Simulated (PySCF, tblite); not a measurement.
**C₇H₉F₂O−: geometry, infrared bands and NMR shifts**

Wanted: the infrared bands and NMR shifts of C₇H₉F₂O− (`[O-]C1([C@@H]2C[C@@H]2C(F)F)CC1`), by calculation.

Programs: tblite 0.8.0 and PySCF 2.14.0, with density-fitted response routines of our own. Each step states its level of theory. These are calculated values for one molecule in the gas phase, unless marked as measured. Atoms are numbered from 0 throughout.

### 1 The molecule as given

19 atoms, charge -1, multiplicity 1; geometry from: force field or distance geometry start.

Bonds of the start (Å): O0–C1 1.37, C1–C2 1.48, C2–C3 1.53, C3–C4 1.53, C4–C5 1.48, C5–F6 1.37, C5–F7 1.40, C1–C8 1.53, C8–C9 1.51, C9–C1 1.52, C4–C2 1.46, C2–H10 1.12, C3–H11 1.10, C3–H12 1.12, C4–H13 1.12, C5–H14 1.11, C8–H15 1.09, C8–H16 1.11, C9–H17 1.08, C9–H18 1.12.

### 2 Relaxing the molecule with GFN2-xTB

What the job is given:

```
{"job": {"kind": "relax", "xc": "GFN2-xTB", "basis": "xTB"}, "charge": -1, "multiplicity": 1}
O      0.355200     0.722800    -1.906100
C      0.807200     0.569700    -0.623000
C      0.011000    -0.068900     0.454000
C     -0.444400    -1.504100     0.199100
C     -1.423000    -0.359000     0.470400
C     -2.425500    -0.189800    -0.611200
F     -2.209800    -0.879100    -1.772000
F     -2.595600     1.179200    -0.857400
C      2.283000     0.172300    -0.562500
C      1.872500     1.595600    -0.264400
H      0.481600     0.002300     1.468800
H     -0.406000    -1.897700    -0.829200
H     -0.360200    -2.219500     1.059300
H     -1.878800    -0.385600     1.491400
H     -3.403500    -0.516100    -0.202600
H      2.750700    -0.105000    -1.503400
H      2.605000    -0.394400     0.341400
H      1.796000     1.967000     0.750000
H      2.174900     2.319600    -1.064600
```

Launch:

```console
OMP_NUM_THREADS=1 python probes_run.py task.json out
```

This one command runs all jobs of the session in turn.

The program printed:

```text
step      E/eV     max force
  0    -903.44954    4.555
  1    -903.89783    1.311
  2    -904.03454    1.211
  3    -904.11988    0.699
  4    -904.16352    0.607
  5    -904.21181    0.496
  6    -904.23845    0.383
  7    -904.25870    0.298
  8    -904.27198    0.281
  9    -904.28057    0.163
 10    -904.28551    0.139
 11    -904.28918    0.144
 12    -904.29313    0.176
 13    -904.29727    0.157
 14    -904.30027    0.115
 15    -904.30195    0.087
 16    -904.30323    0.087
 17    -904.30480    0.088
 18    -904.30671    0.103
 19    -904.30855    0.102
 20    -904.31000    0.093
 21    -904.31128    0.097
 22    -904.31260    0.092
 23    -904.31377    0.084
 24    -904.31463    0.066
 25    -904.31534    0.069
 26    -904.31605    0.066
 27    -904.31675    0.068
 28    -904.31733    0.050
 29    -904.31785    0.061
 30    -904.31853    0.068
 31    -904.31947    0.091
 32    -904.32047    0.087
 33    -904.32126    0.065
 34    -904.32188    0.066
 35    -904.32258    0.069
 36    -904.32350    0.094
 37    -904.32456    0.091
 38    -904.32552    0.075
 39    -904.32632    0.069
 40    -904.32709    0.067
 41    -904.32787    0.083
 42    -904.32857    0.071
 43    -904.32917    0.053
 44    -904.32978    0.069
 45    -904.33046    0.073
 46    -904.33125    0.063
 47    -904.33214    0.066
 48    -904.33314    0.087
 49    -904.33433    0.099
 50    -904.33569    0.081
 51    -904.33718    0.089
 52    -904.33895    0.121
 53    -904.34147    0.178
 54    -904.34503    0.190
 55    -904.34930    0.180
 56    -904.35226    0.244
 57    -904.34787    0.496
 58    -904.35853    0.141
 59    -904.36099    0.112
 60    -904.36985    0.292
 61    -904.37423    0.207
 62    -904.38207    0.159
 63    -904.38525    0.134
 64    -904.38919    0.133
 65    -904.39169    0.197
 66    -904.39583    0.181
 67    -904.39967    0.165
 68    -904.40296    0.128
 69    -904.40514    0.163
 70    -904.40809    0.151
 71    -904.41090    0.157
 72    -904.41413    0.202
 73    -904.41656    0.195
 74    -904.42115    0.210
 75    -904.42487    0.121
 76    -904.42696    0.074
 77    -904.42816    0.085
 78    -904.42919    0.081
 79    -904.42982    0.066
 80    -904.43015    0.042
 81    -904.43037    0.030
 82    -904.43052    0.020
 83    -904.43061    0.020
 84    -904.43068    0.020
 85    -904.43077    0.028
 86    -904.43088    0.025
 87    -904.43101    0.019
 88    -904.43111    0.019
 89    -904.43120    0.020
 90    -904.43128    0.019
 91    -904.43136    0.018
 92    -904.43145    0.023
 93    -904.43155    0.024
 94    -904.43167    0.028
 95    -904.43179    0.028
 96    -904.43192    0.026
 97    -904.43205    0.030
 98    -904.43219    0.030
 99    -904.43236    0.028
100    -904.43253    0.032
101    -904.43271    0.039
102    -904.43295    0.041
103    -904.43334    0.050
104    -904.43394    0.067
105    -904.43475    0.079
106    -904.43572    0.081
107    -904.43671    0.160
108    -904.43743    0.129
109    -904.43934    0.110
110    -904.44087    0.086
111    -904.44217    0.123
112    -904.44338    0.172
113    -904.44290    0.157
114    -904.44486    0.091
115    -904.44582    0.150
116    -904.44813    0.168
117    -904.45006    0.158
118    -904.45254    0.073
119    -904.44191    0.696
120    -904.45423    0.058
121    -904.45523    0.059
122    -904.44749    0.661
123    -904.45728    0.058
124    -904.45850    0.064
125    -904.44884    0.735
126    -904.46061    0.066
127    -904.46193    0.067
128    -904.45567    0.700
129    -904.46491    0.068
130    -904.46659    0.085
131    -904.46235    0.674
132    -904.47069    0.088
133    -904.47261    0.099
134    -904.47371    0.448
135    -904.47748    0.082
136    -904.47879    0.070
137    -904.48087    0.151
138    -904.48176    0.057
139    -904.48266    0.040
140    -904.48356    0.060
141    -904.48417    0.047
142    -904.48453    0.070
143    -904.48493    0.052
144    -904.48526    0.080
145    -904.48547    0.059
146    -904.48581    0.061
147    -904.48623    0.061
148    -904.48661    0.069
149    -904.48723    0.068
150    -904.48807    0.125
151    -904.49015    0.125
152    -904.49292    0.169
153    -904.49607    0.210
154    -904.48785    0.651
155    -904.49185    0.502
156    -904.50388    0.132
157    -904.50821    0.114
158    -904.50185    0.789
159    -904.51531    0.324
160    -904.51962    0.283
161    -904.52851    0.624
162    -904.53978    0.343
163    -904.55084    0.335
164    -904.56714    0.753
165    -904.58594    0.293
166    -904.61525    0.363
167    -904.63221    1.057
168    -904.67648    0.438
169    -904.72686    0.414
170    -904.74009    1.081
171    -904.80123    0.337
172    -904.84821    0.345
173    -904.87041    0.860
174    -904.90836    0.492
175    -904.93502    0.406
176    -904.97902    0.705
177    -905.01423    0.630
178    -905.04066    0.469
179    -905.07367    0.303
180    -905.08632    0.332
181    -905.09543    0.338
182    -905.10917    0.315
183    -905.11727    0.238
184    -905.12477    0.180
185    -905.12906    0.153
186    -905.13322    0.115
187    -905.13664    0.103
188    -905.13894    0.105
189    -905.14063    0.119
190    -905.14229    0.095
191    -905.14378    0.114
192    -905.14511    0.083
193    -905.14631    0.074
194    -905.14763    0.075
195    -905.14900    0.089
196    -905.15092    0.097
197    -905.15309    0.093
198    -905.15548    0.107
199    -905.15760    0.091
200    -905.15930    0.080
201    -905.16067    0.074
202    -905.16177    0.066
203    -905.16259    0.065
204    -905.16303    0.074
205    -905.16355    0.053
206    -905.16389    0.029
207    -905.16420    0.031
208    -905.16439    0.032
209    -905.16458    0.029
210    -905.16471    0.022
211    -905.16481    0.022
212    -905.16490    0.021
213    -905.16500    0.020
214    -905.16510    0.020
215    -905.16517    0.019
216    -905.16523    0.012
217    -905.16526    0.010
218    -905.16528    0.009
```

Step by step: (not every step is listed)

```tsv
step	energy from step 0 (eV)	largest force (eV/Å)
0	0.0000	4.5554
1	-0.4483	1.3114
2	-0.5850	1.2112
3	-0.6703	0.6992
4	-0.7140	0.6073
5	-0.7623	0.4958
6	-0.7889	0.3830
7	-0.8092	0.2975
8	-0.8224	0.2807
28	-0.8678	0.0503
48	-0.8836	0.0869
68	-0.9534	0.1279
88	-0.9816	0.0190
108	-0.9879	0.1294
128	-1.0061	0.7002
148	-1.0371	0.0693
168	-1.2269	0.4379
188	-1.6894	0.1051
208	-1.7149	0.0316
213	-1.7155	0.0203
214	-1.7156	0.0201
215	-1.7156	0.0187
216	-1.7157	0.0116
217	-1.7157	0.0102
218	-1.7157	0.0091
```

Distances of close pairs at the start and the end, largest changes first:

```tsv
bond	before (Å)	after (Å)	change (Å)
O0–C1	1.369	1.303	-0.066
C1–C2	1.484	1.541	+0.057
C2–C4	1.463	1.509	+0.046
C3–H12	1.122	1.082	-0.040
C9–H18	1.121	1.081	-0.040
C2–H10	1.121	1.086	-0.035
C2–C3	1.527	1.493	-0.034
C4–H13	1.118	1.087	-0.031
```

The final coordinates are the input of the step that follows.

### 3 Infrared spectrum with GFN2-xTB

What the job is given:

```
{"job": {"kind": "ir", "xc": "GFN2-xTB", "basis": "xTB"}, "charge": -1, "multiplicity": 1}
O      0.219751    -0.380481    -1.894475
C      0.819507     0.041277    -0.817834
C      0.155941    -0.315032     0.526556
C     -0.679516    -1.551156     0.593720
C     -1.342378    -0.203124     0.668747
C     -2.121242     0.236876    -0.527305
F     -2.486508     1.556284    -0.432465
F     -3.334446    -0.422221    -0.613530
C      2.346887     0.107546    -0.683910
C      1.546584     1.391770    -0.733174
H      0.734416    -0.051084     1.406776
H     -0.786436    -2.083162    -0.340270
H     -0.672156    -2.171630     1.479880
H     -1.763922     0.110558     1.620774
H     -1.519413     0.065112    -1.448913
H      2.938419    -0.133309    -1.556620
H      2.826725    -0.155005     0.253044
H      1.483435     1.984294     0.172546
H      1.624548     1.981736    -1.635517
```

The program printed:

```text
mode    cm-1     km/mol
  1      44.5      1.58
  2     102.7      6.30
  3     153.2      0.72
  4     160.0     19.41
  5     241.8     13.63
  6     276.9      1.78
  7     336.4      8.02
  8     390.3     12.64
  9     399.7     32.60
 10     453.5     16.80
 11     522.9      2.47
 12     535.9      7.73
 13     610.5      6.54
 14     711.9      4.30
 15     773.2     61.71
 16     813.6      0.54
 17     829.8     20.40
 18     859.1     12.65
 19     874.1     13.98
 20     876.0      7.97
 21     947.6    267.23
 22     974.0     96.15
 23     986.7     30.65
 24     996.2     24.62
 25    1005.5     68.32
 26    1034.5     79.65
 27    1053.5     12.42
 28    1064.8      6.18
 29    1079.2     40.91
 30    1092.2     11.29
 31    1157.9     27.51
 32    1160.9      0.50
 33    1180.1     51.18
 34    1201.8     38.42
 35    1234.3      4.49
 36    1238.1     44.64
 37    1307.8     30.47
 38    1369.2    184.35
 39    1395.1    127.86
 40    1434.5     10.30
 41    1455.1      2.33
 42    1466.3     43.72
 43    2645.9    201.71
 44    2977.9     46.05
 45    2988.7     63.97
 46    2992.4     72.13
 47    3010.3    164.24
 48    3045.9    100.73
 49    3052.6     58.41
 50    3068.3    140.71
 51    3089.4     17.99
```

Which atoms move in the most intense modes:

```tsv
cm⁻¹	km/mol	atoms
948	267.2	C5 58 %, F7 23 %
974	96.2	H18 22 %, H15 20 %
1369	184.3	C1 36 %, H12 14 %, O0 12 %, H11 11 %
1395	127.9	C4 19 %, C1 16 %, H12 14 %, H11 12 %
2646	201.7	H14 92 %
3010	164.2	H17 64 %, H16 19 %
3046	100.7	H12 88 %
3068	140.7	H18 61 %, H15 29 %
```

### 4 Chemical shifts: PBE0/pcSseg-1

Same as in step 3 but for these lines:

```diff
@@ -1,2 +1,2 @@
-{"job": {"kind": "ir", "xc": "GFN2-xTB", "basis": "xTB"}, "charge": -1, "multiplicity": 1}
+{"job": {"kind": "nmr", "xc": "PBE0", "basis": "pcSseg-1"}, "charge": -1, "multiplicity": 1}
 O      0.219751    -0.380481    -1.894475
```

Method: GIAO PBE0/pcSseg-1 NMR shielding, non-relativistic, gas phase.

The program printed:

```text
coarse grid: 16440 points
cycle   1  E = -546.0429635150  dE =  1.657e+00  |g| = 1.125e+00  |ddm| = 3.928e+00
cycle   2  E = -543.4565582327  dE =  2.586e+00  |g| = 2.939e+00  |ddm| = 1.488e+01
cycle   3  E = -546.1892922141  dE = -2.733e+00  |g| = 6.966e-01  |ddm| = 1.480e+01
cycle   4  E = -546.2908239563  dE = -1.015e-01  |g| = 1.514e-01  |ddm| = 8.455e-01
cycle   5  E = -546.2955088150  dE = -4.685e-03  |g| = 6.035e-02  |ddm| = 3.247e-01
cycle   6  E = -546.2961104965  dE = -6.017e-04  |g| = 2.629e-02  |ddm| = 8.514e-02
cycle   7  E = -546.2962562630  dE = -1.458e-04  |g| = 4.209e-03  |ddm| = 2.658e-02
cycle   8  E = -546.2962601519  dE = -3.889e-06  |g| = 1.026e-03  |ddm| = 6.153e-03
final grid: 161224 points
cycle   9  E = -546.3815936700  dE = -5.881e-05  |g| = 1.378e-02  |ddm| = 4.068e-02
cycle  10  E = -546.3815366993  dE =  5.697e-05  |g| = 2.228e-02  |ddm| = 3.529e-02
cycle  11  E = -546.3816322776  dE = -9.558e-05  |g| = 2.189e-03  |ddm| = 2.453e-02
cycle  12  E = -546.3816332592  dE = -9.816e-07  |g| = 3.654e-04  |ddm| = 3.463e-03
cycle  13  E = -546.3816332770  dE = -1.780e-08  |g| = 1.912e-04  |ddm| = 6.168e-04
cycle  14  E = -546.3816332830  dE = -6.030e-09  |g| = 3.144e-05  |ddm| = 1.848e-04
cycle  15  E = -546.3816332832  dE = -1.992e-10  |g| = 9.839e-06  |ddm| = 3.916e-05
converged SCF energy = -546.3816332832

GIAO shielding tensors (ppm)
atom      isotropic    diamagn.    paramagn.     s11        s22        s33       span
  0 O      259.356     401.036    -141.681    147.701    300.464    329.901    182.200
  1 C      125.114     230.770    -105.655     86.568     98.321    190.454    103.886
  2 C      156.742     247.964     -91.222    128.031    142.887    199.307     71.276
  3 C      182.009     253.588     -71.580    159.309    181.782    204.935     45.626
  4 C      164.676     253.197     -88.522    133.134    149.281    211.612     78.478
  5 C       61.721     244.763    -183.042     33.018     62.790     89.353     56.335
  6 F      317.113     473.969    -156.855    196.241    358.483    396.616    200.375
  7 F      314.550     471.784    -157.234    186.906    356.741    400.004    213.098
  8 C      169.222     256.728     -87.507    133.167    174.618    199.881     66.714
  9 C      168.973     254.944     -85.971    135.269    174.155    197.496     62.227
 10 H       31.426      33.493      -2.067     24.684     30.778     38.816     14.132
 11 H       30.355      31.473      -1.118     25.129     28.671     37.265     12.135
 12 H       31.830      31.987      -0.156     26.516     27.065     41.909     15.393
 13 H       30.900      32.015      -1.115     24.941     28.548     39.211     14.270
 14 H       20.675      26.817      -6.142     11.432     19.938     30.654     19.221
 15 H       31.989      32.061      -0.072     26.852     29.740     39.374     12.523
 16 H       31.853      32.902      -1.049     25.917     30.255     39.387     13.470
 17 H       31.669      33.052      -1.383     26.428     29.863     38.716     12.288
 18 H       31.740      32.220      -0.480     26.998     29.517     38.706     11.708
```

Run time: 38 s. Hardware: 1 thread of Arm Neoverse V2, shared host; peak memory 1 GiB.

Shifts follow as δ = σ(reference) − σ, with reference shieldings (ppm) from runs at the same level and on the same kind of geometry: 1H TMS 31.72, 13C TMS 186.9, 19F CFCl3 170.9, 17O H2O 336.1. The references are single molecules in the gas phase, so shifts against H2O, NH3 or PH3 are not on the usual liquid scales.

```tsv
atoms	environment	σ (ppm)	δ (ppm)
C5	sp3 CH bonded to 2 F	61.7	125.2
C1	three-membered-ring carbon	125.1	61.8
C2	three-membered-ring carbon	156.7	30.2
C4	three-membered-ring carbon	164.7	22.2
C9	three-membered-ring carbon	169.0	18.0
C8	three-membered-ring carbon	169.2	17.7
C3	three-membered-ring carbon	182.0	4.9
H14	hydrogen on an sp3 CH bonded to 2 F	20.67	11.04
H11	hydrogen on a three-membered-ring carbon	30.36	1.36
H13	hydrogen on a three-membered-ring carbon	30.90	0.82
H10	hydrogen on a three-membered-ring carbon	31.43	0.29
H17	hydrogen on a three-membered-ring carbon	31.67	0.05
H18	hydrogen on a three-membered-ring carbon	31.74	-0.02
H12	hydrogen on a three-membered-ring carbon	31.83	-0.11
H16	hydrogen on a three-membered-ring carbon	31.85	-0.14
H15	hydrogen on a three-membered-ring carbon	31.99	-0.27
O0	oxygen bonded to C	259.4	76.7
F7	fluorine of a CF2 group	314.6	-143.6
F6	fluorine of a CF2 group	317.1	-146.2
```

Charges from the same density, by scheme (e):

```tsv
atoms	Mulliken	IAO	Hirshfeld	ESP fit
O0	-0.67	-0.79	-0.45	-0.78
C1	0.16	0.27	0.04	0.57
C2	-0.21	-0.15	-0.05	-0.30
C3	-0.12	-0.30	-0.11	-0.39
C4	-0.32	-0.18	-0.08	-0.19
C5	0.58	0.41	0.12	0.47
F6	-0.35	-0.34	-0.15	-0.30
F7	-0.36	-0.35	-0.17	-0.30
C8	-0.23	-0.36	-0.15	-0.43
C9	-0.23	-0.37	-0.15	-0.43
```

Mayer bond orders: O0–C1 1.46, C1–C2 0.90, C2–C3 0.96, C3–C4 0.93, C4–C5 1.03, C5–F6 0.90, C5–F7 0.88, C1–C8 0.87, C8–C9 0.97, C9–C1 0.85, C4–C2 0.91.

Ring of atoms C1, C8, C9: NICS(0) -35.8, NICS(1) -6.4, NICS(1)zz -16.3 ppm.

In rings of three or four atoms NICS is ruled by the nearby σ bonds, so it says little on aromaticity.

Ring of atoms C2, C3, C4: NICS(0) -42.7, NICS(1) -8.8, NICS(1)zz -22.5 ppm.

In rings of three or four atoms NICS is ruled by the nearby σ bonds, so it says little on aromaticity.

### 5 Summary of results

| quantity | value |
| --- | --- |
| strongest single infrared mode (GFN2-xTB) | 948 cm⁻¹, 267 km/mol |
| zero-point energy (GFN2-xTB) | 89.6 kcal/mol |
| 13C shifts against TMS (PBE0/pcSseg-1) | 125.2, 61.8, 30.2, 22.2, 18.0, 17.7, 4.9 ppm |
| 1H shifts against TMS (PBE0/pcSseg-1) | 11.04, 1.36, 0.82, 0.29, 0.05, -0.02, -0.11, -0.14, -0.27 ppm |
| 17O shifts against H2O (PBE0/pcSseg-1) | 76.7 ppm |
| 19F shifts against CFCl3 (PBE0/pcSseg-1) | -143.6, -146.2 ppm |

**Reading.** Relaxing lowered the energy by 1.716 eV in 218 steps; the bonded pair that moved most is O0–C1, from 1.369 to 1.303 Å. No mode is imaginary among the 51: a minimum at this level. The strongest single mode, at 948 cm⁻¹, moves mainly C5. GFN2-xTB is a fitted tight-binding method: band positions and strengths are rough. Its intensities can rank the bands wrongly. At PBE0/pcSseg-1: The widest tensor belongs to F7: span 213 ppm, with a paramagnetic part of -157 ppm.
